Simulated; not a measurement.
# H10Si4: levels of theory

The task, for H10Si4: compare levels of theory; the runs are relaxing the atoms and phonons.

Method: DFT PBE, Gaussian basis def2-SVP, and further levels as typed in the inputs.

## Step 1: The system as given

Bond lengths: Si1–Si2 2.231 Å, Si1–Si3 2.231 Å, Si1–Si4 2.231 Å, Si1–H5 1.470 Å, Si2–H6 1.470 Å, Si2–H7 1.470 Å, Si2–H8 1.470 Å, Si3–H9 1.470 Å, Si3–H10 1.470 Å, Si3–H11 1.470 Å, Si4–H12 1.470 Å, Si4–H13 1.470 Å, Si4–H14 1.470 Å. Angles (14 of 24 angles, heavy atoms first): Si2–Si1–Si3 109.2°, Si2–Si1–Si4 109.2°, Si3–Si1–Si4 109.2°, Si1–Si2–H6 109.2°, Si1–Si2–H7 109.3°, Si1–Si2–H8 109.3°, Si2–Si1–H5 109.8°, Si3–Si1–H5 109.8°, Si4–Si1–H5 109.8°, Si1–Si3–H9 109.3°, Si1–Si3–H10 109.3°, Si1–Si3–H11 109.2°, Si1–Si4–H12 109.2°, Si1–Si4–H13 109.3°.

Structure file:

```xyz
14

Si    0.0481    0.1662    0.6253
Si   -0.6116    1.9272   -0.5753
Si    2.0302   -0.5309   -0.1252
Si   -1.4422   -1.4779    0.3939
H     0.1572    0.5429    2.0422
H    -0.7161    1.5358   -1.9886
H    -1.9230    2.3829   -0.0913
H     0.3738    3.0093   -0.4347
H     3.0129    0.5537    0.0151
H     2.4635   -1.6986    0.6561
H     1.9058   -0.9037   -1.5419
H    -1.5405   -1.8436   -1.0268
H    -2.7528   -1.0187    0.8768
H    -1.0054   -2.6446    1.1745
```

## Step 2: Relaxing the atoms: H10Si4

Input file input.yaml:

```yaml
crystal:
  periodic: [false, false, false]
  atoms:
    - { symbol: Si, position_ang: [0.048122, 0.166218, 0.625257] }
    - { symbol: Si, position_ang: [-0.611592, 1.92723, -0.5753] }
    - { symbol: Si, position_ang: [2.030215, -0.530861, -0.12515] }
    - { symbol: Si, position_ang: [-1.442221, -1.477879, 0.393861] }
    - { symbol: H, position_ang: [0.157173, 0.542899, 2.042158] }
    - { symbol: H, position_ang: [-0.71609, 1.535807, -1.988638] }
    - { symbol: H, position_ang: [-1.923002, 2.382862, -0.091348] }
    - { symbol: H, position_ang: [0.373824, 3.009259, -0.434652] }
    - { symbol: H, position_ang: [3.012889, 0.553714, 0.015053] }
    - { symbol: H, position_ang: [2.46347, -1.698592, 0.656069] }
    - { symbol: H, position_ang: [1.905799, -0.903714, -1.541892] }
    - { symbol: H, position_ang: [-1.54046, -1.843605, -1.026788] }
    - { symbol: H, position_ang: [-2.752768, -1.018717, 0.876818] }
    - { symbol: H, position_ang: [-1.005359, -2.644621, 1.17455] }
basis:
  gaussian: { orbitals: def2-SVP }
hamiltonian:
  xc: pbe
relax:
  f_tol: 0.003
  max_steps: 150
output:
  orbitals: {}
```

Started as:

```console
$ dft run input.yaml --threads 4 --pin off --max-ram 10240MiB --backend cpu --events-out ev --progress --plain --runs-dir out
```

The log of the run, cut to the lines that bear on the results:

```text
Warning: RAYON_NUM_THREADS=4 ignored (pool sized by the plan → 4); use --threads N
[...]
Functional definition: PBE
[...]
1364 factors; their error is unknown
[...]
mean field -31645.67793701 eV, -1162.9572139742 hartree, gradient 2.3e-5 eV, S^2 0.000000; 0 other end points of the search recorded, 0 dependent functions left out
[...]
reference -31645.67798112 eV, -1162.9572155951 hartree; 33, 33 occupied and 89, 89 virtual orbitals, 1364 factors
relax step   1: F+E_penalty+E_count = -31645.67793701 eV  Δ(F+E_penalty+E_count) = +0.000e0 eV  max|allowed force component| = 7.191e-1 eV/Å  Δτ_max = 0.0000 Å  (23 SCF iters, accepted)
[...]
Atom 6 at    -1.991513     2.534329    -0.123835 Å, force     0.000196    -0.000014     0.000035 eV/Å
Atom 7 at     0.346064     3.171840    -0.473228 Å, force    -0.000145    -0.000107     0.000086 eV/Å
Atom 8 at     3.181220     0.533963     0.010633 Å, force    -0.000109    -0.000149     0.000116 eV/Å
Atom 9 at     2.621828    -1.758457     0.662200 Å, force    -0.000050     0.000179    -0.000005 eV/Å
Atom 10 at     2.055350    -0.949094    -1.575250 Å, force    -0.000120     0.000054     0.000010 eV/Å
Atom 11 at    -1.650163    -1.959685    -1.021398 Å, force     0.000074     0.000108    -0.000019 eV/Å
Atom 12 at    -2.882789    -1.119838     0.916992 Å, force     0.000196    -0.000065     0.000071 eV/Å
Atom 13 at    -1.104339    -2.774670     1.219142 Å, force    -0.000049     0.000179    -0.000005 eV/Å
Dipole moment:     0.001324     0.004529     0.017121 e Å
```

Wall time 6.8 s (4 threads of Intel Xeon Platinum 8488C (Sapphire Rapids), shared host); peak memory 0.2 GiB.

Relaxation path:

```csv
step,energy from step 1 (eV),largest force component (eV/Å)
1,0.0000,0.7191
2,-0.3982,0.2073
3,-0.4226,0.0945
4,-0.4245,0.0073
5,-0.4246,0.0044
6,-0.4246,0.0020
7,-0.4247,0.0003
```

Step 1 is the start.

Before: Bond lengths: Si1–Si2 2.231 Å, Si1–Si3 2.231 Å, Si1–Si4 2.231 Å, Si1–H5 1.470 Å, Si2–H6 1.470 Å, Si2–H7 1.470 Å, Si2–H8 1.470 Å, Si3–H9 1.470 Å, Si3–H10 1.470 Å, Si3–H11 1.470 Å, Si4–H12 1.470 Å, Si4–H13 1.470 Å, Si4–H14 1.470 Å. Angles (14 of 24 angles, heavy atoms first): Si2–Si1–Si3 109.2°, Si2–Si1–Si4 109.2°, Si3–Si1–Si4 109.2°, Si1–Si2–H6 109.2°, Si1–Si2–H7 109.3°, Si1–Si2–H8 109.3°, Si2–Si1–H5 109.8°, Si3–Si1–H5 109.8°, Si4–Si1–H5 109.8°, Si1–Si3–H9 109.3°, Si1–Si3–H10 109.3°, Si1–Si3–H11 109.2°, Si1–Si4–H12 109.2°, Si1–Si4–H13 109.3°.

After: Bond lengths: Si1–Si2 2.357 Å, Si1–Si3 2.357 Å, Si1–Si4 2.357 Å, Si1–H5 1.511 Å, Si2–H6 1.506 Å, Si2–H7 1.506 Å, Si2–H8 1.506 Å, Si3–H9 1.506 Å, Si3–H10 1.506 Å, Si3–H11 1.506 Å, Si4–H12 1.506 Å, Si4–H13 1.506 Å, Si4–H14 1.506 Å. Angles (14 of 24 angles, heavy atoms first): Si2–Si1–Si3 109.9°, Si2–Si1–Si4 109.9°, Si3–Si1–Si4 109.9°, Si1–Si2–H6 109.4°, Si1–Si2–H7 110.7°, Si1–Si2–H8 110.7°, Si2–Si1–H5 109.0°, Si3–Si1–H5 109.0°, Si4–Si1–H5 109.0°, Si1–Si3–H9 110.7°, Si1–Si3–H10 110.7°, Si1–Si3–H11 109.4°, Si1–Si4–H12 109.4°, Si1–Si4–H13 110.7°.

## Step 3: Phonons

It takes the final geometry of step 2.

Input file input.yaml:

```yaml
crystal:
  periodic: [false, false, false]
  atoms:
    - { symbol: Si, position_ang: [0.04934667, 0.17043441, 0.64113565] }
    - { symbol: Si, position_ang: [-0.64852861, 2.0482265, -0.60165518] }
    - { symbol: Si, position_ang: [2.15595895, -0.56105145, -0.12354209] }
    - { symbol: Si, position_ang: [-1.5303312, -1.56639275, 0.42743451] }
    - { symbol: H, position_ang: [0.16136034, 0.55758993, 2.09698408] }
    - { symbol: H, position_ang: [-0.76346325, 1.67280598, -2.05561446] }
    - { symbol: H, position_ang: [-1.99151328, 2.5343286, -0.12383483] }
    - { symbol: H, position_ang: [0.34606351, 3.17184048, -0.47322814] }
    - { symbol: H, position_ang: [3.18121992, 0.53396269, 0.01063307] }
    - { symbol: H, position_ang: [2.62182767, -1.75845734, 0.66219988] }
    - { symbol: H, position_ang: [2.05535035, -0.94909415, -1.57524998] }
    - { symbol: H, position_ang: [-1.65016303, -1.95968483, -1.02139836] }
    - { symbol: H, position_ang: [-2.88278883, -1.1198378, 0.91699153] }
    - { symbol: H, position_ang: [-1.1043392, -2.77467026, 1.2191423] }
basis:
  gaussian: { orbitals: def2-SVP }
hamiltonian:
  xc: pbe
phonons: {}
```

Started as:

```console
$ dft run input.yaml --threads 4 --pin off --max-ram 10240MiB --backend cpu --events-out ev --progress --plain --runs-dir out
```

The log of the run, cut to the lines that bear on the results:

```text
Warning: RAYON_NUM_THREADS=4 ignored (pool sized by the plan → 4); use --threads N
[...]
[... 1 set-up line as earlier in the session ...]
[...]
1364 factors; their error is unknown
[...]
mean field -31646.10260983 eV, -1162.9728204126 hartree, gradient 2.5e-5 eV, S^2 0.000000; 0 other end points of the search recorded, 0 dependent functions left out
[...]
reference -31646.10265552 eV, -1162.9728220916 hartree; 33, 33 occupied and 89, 89 virtual orbitals, 1364 factors
[...]
reference -31646.10265097 eV, -1162.9728219245 hartree; 33, 33 occupied and 89, 89 virtual orbitals, 1364 factors
[...]
1364 factors; their error is unknown
mean field -31646.10260525 eV, -1162.9728202441 hartree, gradient 1.7e-6 eV, S^2 0.000000; 0 other end points of the search recorded, 0 dependent functions left out
[...]
reference -31646.10265093 eV, -1162.9728219230 hartree; 33, 33 occupied and 89, 89 virtual orbitals, 1364 factors
[...]
1364 factors; their error is unknown
```

## Step 4: More of the same log: pbeSVP-v

Output, continued, cut to the lines that bear on the results:

```text
mean field -31646.10260249 eV, -1162.9728201429 hartree, gradient 1.6e-6 eV, S^2 0.000000; 0 other end points of the search recorded, 0 dependent functions left out
[...]
reference -31646.10264818 eV, -1162.9728218217 hartree; 33, 33 occupied and 89, 89 virtual orbitals, 1364 factors
[...]
1364 factors; their error is unknown
[...]
reference -31646.10262088 eV, -1162.9728208186 hartree; 33, 33 occupied and 89, 89 virtual orbitals, 1364 factors
[...]
1364 factors; their error is unknown
mean field -31646.10257495 eV, -1162.9728191306 hartree, gradient 2.5e-6 eV, S^2 0.000000; 0 other end points of the search recorded, 0 dependent functions left out
[...]
reference -31646.10262064 eV, -1162.9728208096 hartree; 33, 33 occupied and 89, 89 virtual orbitals, 1364 factors
```

## Step 5: The output, continued: pbeSVP-v

Output, continued, cut to the lines that bear on the results:

```text
[...]
1364 factors; their error is unknown
mean field -31646.10259170 eV, -1162.9728197461 hartree, gradient 2.2e-6 eV, S^2 0.000000; 0 other end points of the search recorded, 0 dependent functions left out
[...]
reference -31646.10263738 eV, -1162.9728214250 hartree; 33, 33 occupied and 89, 89 virtual orbitals, 1364 factors
[...]
1364 factors; their error is unknown
[...]
Atom 13 at    -1.104339    -2.774670     1.219142 Å, force    -0.000049     0.000179    -0.000005 eV/Å
Dipole moment:     0.001324     0.004530     0.017121 e Å
Vibrations: 83.32 84.80 84.97 94.19 94.22 105.58 336.98 409.29 409.43 434.55 434.59 443.87 545.04 547.09 547.14 670.06 670.14 820.37 820.44 858.34 898.67 900.71 900.74 905.09 905.15 906.22 2129.84 2149.63 2149.65 2154.13 2164.76 2165.21 2165.24 2167.05 2167.09 2169.96 cm⁻¹, zero-point [...]
```

Wall time 48 s (4 threads of Intel Xeon Platinum 8488C (Sapphire Rapids), shared host); peak memory 0.19 GiB.

## Step 6: Relaxing the atoms: PBE, Gaussian basis def2-TZVP

It takes the final geometry of step 2.

Changes to input.yaml since step 3:

```diff
@@ -18,5 +18,7 @@
 basis:
-  gaussian: { orbitals: def2-SVP }
+  gaussian: { orbitals: def2-TZVP }
 hamiltonian:
   xc: pbe
-phonons: {}
+relax:
+  f_tol: 0.003
+  max_steps: 100
```

Started as:

```console
$ dft run input.yaml --threads 4 --pin off --max-ram 10240MiB --backend cpu --events-out ev --progress --plain --runs-dir out
```

The log of the run, cut to the lines that bear on the results:

```text
Warning: RAYON_NUM_THREADS=4 ignored (pool sized by the plan → 4); use --threads N
[...]
[... 1 set-up line as earlier in the session ...]
[...]
1448 factors; their error is unknown
[...]
mean field -31657.20197197 eV, -1163.3807144479 hartree, gradient 4.4e-5 eV, S^2 0.000000; 0 other end points of the search recorded, 0 dependent functions left out
[...]
reference -31657.20203243 eV, -1163.3807166696 hartree; 33, 33 occupied and 175, 175 virtual orbitals, 1448 factors
[...]
Atom 9 at     2.616509    -1.747749     0.663919 Å, force    -0.000098     0.000154     0.000288 eV/Å
Atom 10 at     2.074886    -0.951608    -1.566615 Å, force    -0.000380     0.000081    -0.000006 eV/Å
Atom 11 at    -1.662651    -1.970930    -1.007978 Å, force     0.000271     0.000259    -0.000103 eV/Å
Atom 12 at    -2.871196    -1.119117     0.919793 Å, force     0.000146     0.000150     0.000259 eV/Å
Atom 13 at    -1.104815    -2.762642     1.220136 Å, force     0.000082     0.000203     0.000261 eV/Å
Dipole moment:     0.001839     0.006326     0.023848 e Å
```

Wall time 11 s (4 threads of Intel Xeon Platinum 8488C (Sapphire Rapids), shared host); peak memory 0.31 GiB.

Step by step:

```csv
step,E - E(step 1) (eV),largest force component (eV/Å)
1,0.0000,0.1492
2,-0.0072,0.0425
3,-0.0077,0.0198
4,-0.0078,0.0054
5,-0.0078,0.0013
6,-0.0079,0.0006
```

Step 1 is the start.

Before: Bond lengths: Si1–Si2 2.357 Å, Si1–Si3 2.357 Å, Si1–Si4 2.357 Å, Si1–H5 1.511 Å, Si2–H6 1.506 Å, Si2–H7 1.506 Å, Si2–H8 1.506 Å, Si3–H9 1.506 Å, Si3–H10 1.506 Å, Si3–H11 1.506 Å, Si4–H12 1.506 Å, Si4–H13 1.506 Å, Si4–H14 1.506 Å. Angles (14 of 24 angles, heavy atoms first): Si2–Si1–Si3 109.9°, Si2–Si1–Si4 109.9°, Si3–Si1–Si4 109.9°, Si1–Si2–H6 109.4°, Si1–Si2–H7 110.7°, Si1–Si2–H8 110.7°, Si2–Si1–H5 109.0°, Si3–Si1–H5 109.0°, Si4–Si1–H5 109.0°, Si1–Si3–H9 110.7°, Si1–Si3–H10 110.7°, Si1–Si3–H11 109.4°, Si1–Si4–H12 109.4°, Si1–Si4–H13 110.7°.

After: Bond lengths: Si1–Si2 2.350 Å, Si1–Si3 2.350 Å, Si1–Si4 2.350 Å, Si1–H5 1.503 Å, Si2–H6 1.497 Å, Si2–H7 1.497 Å, Si2–H8 1.497 Å, Si3–H9 1.497 Å, Si3–H10 1.497 Å, Si3–H11 1.497 Å, Si4–H12 1.497 Å, Si4–H13 1.497 Å, Si4–H14 1.497 Å. Angles (14 of 24 angles, heavy atoms first): Si2–Si1–Si3 110.4°, Si2–Si1–Si4 110.4°, Si3–Si1–Si4 110.4°, Si1–Si2–H6 109.7°, Si1–Si2–H7 110.8°, Si1–Si2–H8 110.8°, Si2–Si1–H5 108.5°, Si3–Si1–H5 108.5°, Si4–Si1–H5 108.5°, Si1–Si3–H9 110.8°, Si1–Si3–H10 110.8°, Si1–Si3–H11 109.7°, Si1–Si4–H12 109.7°, Si1–Si4–H13 110.8°.

## Step 7: Phonons

It takes the final geometry of step 6.

Input file input.yaml:

```yaml
crystal:
  periodic: [false, false, false]
  atoms:
    - { symbol: Si, position_ang: [0.04776495, 0.16499548, 0.62062929] }
    - { symbol: Si, position_ang: [-0.64842845, 2.04782793, -0.60171286] }
    - { symbol: Si, position_ang: [2.15549385, -0.56102632, -0.12380031] }
    - { symbol: Si, position_ang: [-1.53003111, -1.5661589, 0.42706183] }
    - { symbol: H, position_ang: [0.15922876, 0.55012107, 2.06909525] }
    - { symbol: H, position_ang: [-0.76837701, 1.69330498, -2.05109057] }
    - { symbol: H, position_ang: [-1.98107214, 2.53038726, -0.11947789] }
    - { symbol: H, position_ang: [0.34061153, 3.16356505, -0.4664949] }
    - { symbol: H, position_ang: [3.17207594, 0.52902886, 0.01653258] }
    - { symbol: H, position_ang: [2.61650865, -1.74774892, 0.66391939] }
    - { symbol: H, position_ang: [2.07488643, -0.95160764, -1.56661548] }
    - { symbol: H, position_ang: [-1.66265107, -1.97093048, -1.00797785] }
    - { symbol: H, position_ang: [-2.87119552, -1.11911663, 0.91979299] }
    - { symbol: H, position_ang: [-1.1048148, -2.76264172, 1.2201365] }
basis:
  gaussian: { orbitals: def2-TZVP }
hamiltonian:
  xc: pbe
phonons: {}
```

Started as:

```console
$ dft run input.yaml --threads 4 --pin off --max-ram 10240MiB --backend cpu --events-out ev --progress --plain --runs-dir out
```

The log of the run, cut to the lines that bear on the results:

```text
Warning: RAYON_NUM_THREADS=4 ignored (pool sized by the plan → 4); use --threads N
[...]
[... 1 set-up line as earlier in the session ...]
[...]
1448 factors; their error is unknown
[...]
mean field -31657.20983633 eV, -1163.3810034577 hartree, gradient 4.6e-5 eV, S^2 0.000000; 0 other end points of the search recorded, 0 dependent functions left out
[...]
reference -31657.20989674 eV, -1163.3810056776 hartree; 33, 33 occupied and 175, 175 virtual orbitals, 1448 factors
[...]
reference -31657.20989218 eV, -1163.3810055099 hartree; 33, 33 occupied and 175, 175 virtual orbitals, 1448 factors
[...]
1448 factors; their error is unknown
mean field -31657.20983173 eV, -1163.3810032884 hartree, gradient 2.8e-6 eV, S^2 0.000000; 0 other end points of the search recorded, 0 dependent functions left out
[...]
reference -31657.20989213 eV, -1163.3810055083 hartree; 33, 33 occupied and 175, 175 virtual orbitals, 1448 factors
[...]
1448 factors; their error is unknown
```

## Step 8: The output, continued: pbeTZVP-v

The log, continued, cut to the lines that bear on the results:

```text
mean field -31657.20982893 eV, -1163.3810031856 hartree, gradient 2.4e-6 eV, S^2 0.000000; 0 other end points of the search recorded, 0 dependent functions left out
[...]
reference -31657.20988933 eV, -1163.3810054054 hartree; 33, 33 occupied and 175, 175 virtual orbitals, 1448 factors
[...]
1448 factors; their error is unknown
[...]
reference -31657.20986227 eV, -1163.3810044110 hartree; 33, 33 occupied and 175, 175 virtual orbitals, 1448 factors
[...]
1448 factors; their error is unknown
mean field -31657.20980125 eV, -1163.3810021685 hartree, gradient 2.5e-6 eV, S^2 0.000000; 0 other end points of the search recorded, 0 dependent functions left out
[...]
reference -31657.20986166 eV, -1163.3810043883 hartree; 33, 33 occupied and 175, 175 virtual orbitals, 1448 factors
```

## Step 9: The log goes on: pbeTZVP-v

Output, continued, cut to the lines that bear on the results:

```text
[...]
1448 factors; their error is unknown
mean field -31657.20981873 eV, -1163.3810028107 hartree, gradient 2.7e-6 eV, S^2 0.000000; 0 other end points of the search recorded, 0 dependent functions left out
[...]
reference -31657.20987913 eV, -1163.3810050306 hartree; 33, 33 occupied and 175, 175 virtual orbitals, 1448 factors
[...]
1448 factors; their error is unknown
[...]
Atom 13 at    -1.104815    -2.762642     1.220136 Å, force     0.000082     0.000203     0.000260 eV/Å
Dipole moment:     0.001839     0.006327     0.023848 e Å
Vibrations: 73.98 81.18 81.27 90.23 90.43 104.03 333.74 405.76 405.79 431.89 431.93 439.58 543.96 545.58 545.60 672.27 672.33 826.05 826.09 864.75 901.32 904.27 904.27 907.91 907.95 910.05 2121.29 2147.62 2147.62 2152.07 2161.95 2163.12 2163.12 2164.52 2164.53 2167.94 cm⁻¹, zero-point [...]
```

Wall time 84 s (4 threads of Intel Xeon Platinum 8488C (Sapphire Rapids), shared host); peak memory 0.3 GiB.

## Step 10: Relaxing the atoms: B3LYP, Gaussian basis def2-TZVP

It takes the final geometry of step 2.

Input file input.yaml:

```yaml
crystal:
  periodic: [false, false, false]
  atoms:
    - { symbol: Si, position_ang: [0.04934667, 0.17043441, 0.64113565] }
    - { symbol: Si, position_ang: [-0.64852861, 2.0482265, -0.60165518] }
    - { symbol: Si, position_ang: [2.15595895, -0.56105145, -0.12354209] }
    - { symbol: Si, position_ang: [-1.5303312, -1.56639275, 0.42743451] }
    - { symbol: H, position_ang: [0.16136034, 0.55758993, 2.09698408] }
    - { symbol: H, position_ang: [-0.76346325, 1.67280598, -2.05561446] }
    - { symbol: H, position_ang: [-1.99151328, 2.5343286, -0.12383483] }
    - { symbol: H, position_ang: [0.34606351, 3.17184048, -0.47322814] }
    - { symbol: H, position_ang: [3.18121992, 0.53396269, 0.01063307] }
    - { symbol: H, position_ang: [2.62182767, -1.75845734, 0.66219988] }
    - { symbol: H, position_ang: [2.05535035, -0.94909415, -1.57524998] }
    - { symbol: H, position_ang: [-1.65016303, -1.95968483, -1.02139836] }
    - { symbol: H, position_ang: [-2.88278883, -1.1198378, 0.91699153] }
    - { symbol: H, position_ang: [-1.1043392, -2.77467026, 1.2191423] }
basis:
  gaussian: { orbitals: def2-TZVP }
hamiltonian:
  xc: b3lyp
relax:
  f_tol: 0.003
  max_steps: 100
```

Started as:

```console
$ dft run input.yaml --threads 4 --pin off --max-ram 10240MiB --backend cpu --events-out ev --progress --plain --runs-dir out
```

The log of the run, cut to the lines that bear on the results:

```text
Warning: RAYON_NUM_THREADS=4 ignored (pool sized by the plan → 4); use --threads N
[...]
Functional definition: B3LYP
[...]
1484 factors; their error is unknown
[...]
mean field -31676.69691264 eV, -1164.0971403030 hartree, gradient 1.4e-5 eV, S^2 0.000000; 0 other end points of the search recorded, 0 dependent functions left out
[...]
reference -31676.69727817 eV, -1164.0971537363 hartree; 33, 33 occupied and 175, 175 virtual orbitals, 1484 factors
[...]
Atom 9 at     2.616092    -1.735573     0.665222 Å, force     0.000095    -0.000184    -0.000159 eV/Å
Atom 10 at     2.106420    -0.956249    -1.555337 Å, force     0.000091     0.000004     0.000205 eV/Å
Atom 11 at    -1.683241    -1.989787    -0.988908 Å, force    -0.000021    -0.000026     0.000222 eV/Å
Atom 12 at    -2.860643    -1.123140     0.924359 Å, force    -0.000165    -0.000058    -0.000165 eV/Å
Atom 13 at    -1.110171    -2.751813     1.222177 Å, force    -0.000030    -0.000218    -0.000140 eV/Å
Dipole moment:     0.001741     0.005907     0.022427 e Å
```

Run time: 23 s. Hardware: 4 threads of Intel Xeon Platinum 8488C (Sapphire Rapids), shared host; peak memory 0.66 GiB.

The steps of the relaxation:

```
step  energy from step 1 (eV)  largest force component (eV/Å)
   1                   0.0000                          0.3717
   2                  -0.0408                          0.1311
   3                  -0.0438                          0.0725
   4                  -0.0445                          0.0152
   5                  -0.0449                          0.0064
   6                  -0.0442                          0.0847
   7                  -0.0449                          0.0015
   8                  -0.0449                          0.0008
```

Step 1 is the start. Step 6 was tried and not accepted.

Before: Bond lengths: Si1–Si2 2.357 Å, Si1–Si3 2.357 Å, Si1–Si4 2.357 Å, Si1–H5 1.511 Å, Si2–H6 1.506 Å, Si2–H7 1.506 Å, Si2–H8 1.506 Å, Si3–H9 1.506 Å, Si3–H10 1.506 Å, Si3–H11 1.506 Å, Si4–H12 1.506 Å, Si4–H13 1.506 Å, Si4–H14 1.506 Å. Angles (14 of 24 angles, heavy atoms first): Si2–Si1–Si3 109.9°, Si2–Si1–Si4 109.9°, Si3–Si1–Si4 109.9°, Si1–Si2–H6 109.4°, Si1–Si2–H7 110.7°, Si1–Si2–H8 110.7°, Si2–Si1–H5 109.0°, Si3–Si1–H5 109.0°, Si4–Si1–H5 109.0°, Si1–Si3–H9 110.7°, Si1–Si3–H10 110.7°, Si1–Si3–H11 109.4°, Si1–Si4–H12 109.4°, Si1–Si4–H13 110.7°.

After: Bond lengths: Si1–Si2 2.354 Å, Si1–Si3 2.354 Å, Si1–Si4 2.354 Å, Si1–H5 1.490 Å, Si2–H6 1.484 Å, Si2–H7 1.484 Å, Si2–H8 1.484 Å, Si3–H9 1.484 Å, Si3–H10 1.484 Å, Si3–H11 1.484 Å, Si4–H12 1.484 Å, Si4–H13 1.484 Å, Si4–H14 1.484 Å. Angles (14 of 24 angles, heavy atoms first): Si2–Si1–Si3 110.9°, Si2–Si1–Si4 110.9°, Si3–Si1–Si4 110.9°, Si1–Si2–H6 110.0°, Si1–Si2–H7 110.6°, Si1–Si2–H8 110.6°, Si2–Si1–H5 108.0°, Si3–Si1–H5 108.0°, Si4–Si1–H5 108.0°, Si1–Si3–H9 110.6°, Si1–Si3–H10 110.6°, Si1–Si3–H11 110.0°, Si1–Si4–H12 110.0°, Si1–Si4–H13 110.6°.

(Continued in part 2 of 2.)
